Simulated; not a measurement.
# MnC2: the cost of one run

Method: DFT PBE, scalar-relativistic, plane waves, PAW.

1 further run of the same task is left out (set aside as unsound or not needed).

**1. The system as given**

The structure is tetragonal, space group I4/mmm (No. 139). Conventional cell: a = 3.890 Å, b = 3.890 Å, c = 6.392 Å, α = 90.00°, β = 90.00°, γ = 90.00°. Ca (site symmetry 4/mmm) is surrounded by 10 C at 2.57 to 2.82 Å. Around C (site symmetry 4mm) lie 1 C at 1.26 Å.

Structure file:

```
Ca C
1.0
    -1.94478    1.94478    3.19579
     1.94478   -1.94478    3.19579
     1.94478    1.94478   -3.19579
Ca C
1 2
Cartesian
  0.0000 0.0000 0.0000
  0.0000 0.0000 3.8260
  0.0000 0.0000 2.5656
```

It goes back to an entry of the Materials Project, which need not be the stable form.

It is the result of an earlier relaxation at this level (volume 16.12 Å³/atom; gap on the mesh: 1.36 eV).

**2. Swap Ca → Mn**

The start of MnC2: fractional positions of relaxed CaC2, cell scaled by 0.926, a guess from tabulated radii. Atoms that may carry a moment start with parallel spins.

**3. Probe: one point at the start (MnC2)**

Contents of input.yaml:

```yaml
crystal:
  lattice:
    - [-1.8005744705, 1.8005744705, 2.9588197564]
    - [1.8005744705, -1.8005744705, 2.9588197564]
    - [1.8005744705, 1.8005744705, -2.9588197564]
  atoms:
    - { symbol: Mn, position: [0.0, 0.0, 0.0], spin: 4.0 }
    - { symbol: C, position: [0.5985939618, 0.5985939618, 0.0] }
    - { symbol: C, position: [0.4014060382, 0.4014060382, 0.0] }
basis:
  ecutwfc: 420
kpoints:
  mp_grid: { grid: [8, 8, 8] }
hamiltonian:
  xc: pbe
scf:
  occupations: { method: gaussian, width: 0.1 }
  lower_state_search: "off"
output:
  forces: true
  stress: true
  eigenvalues: true
  populations: true
magnetization:
  spin_polarized: true
```

Q: Estimate wall time and peak memory on 1 thread of an Arm CPU, shared host.

About 5.7 s, with a peak of 0.33 GiB.
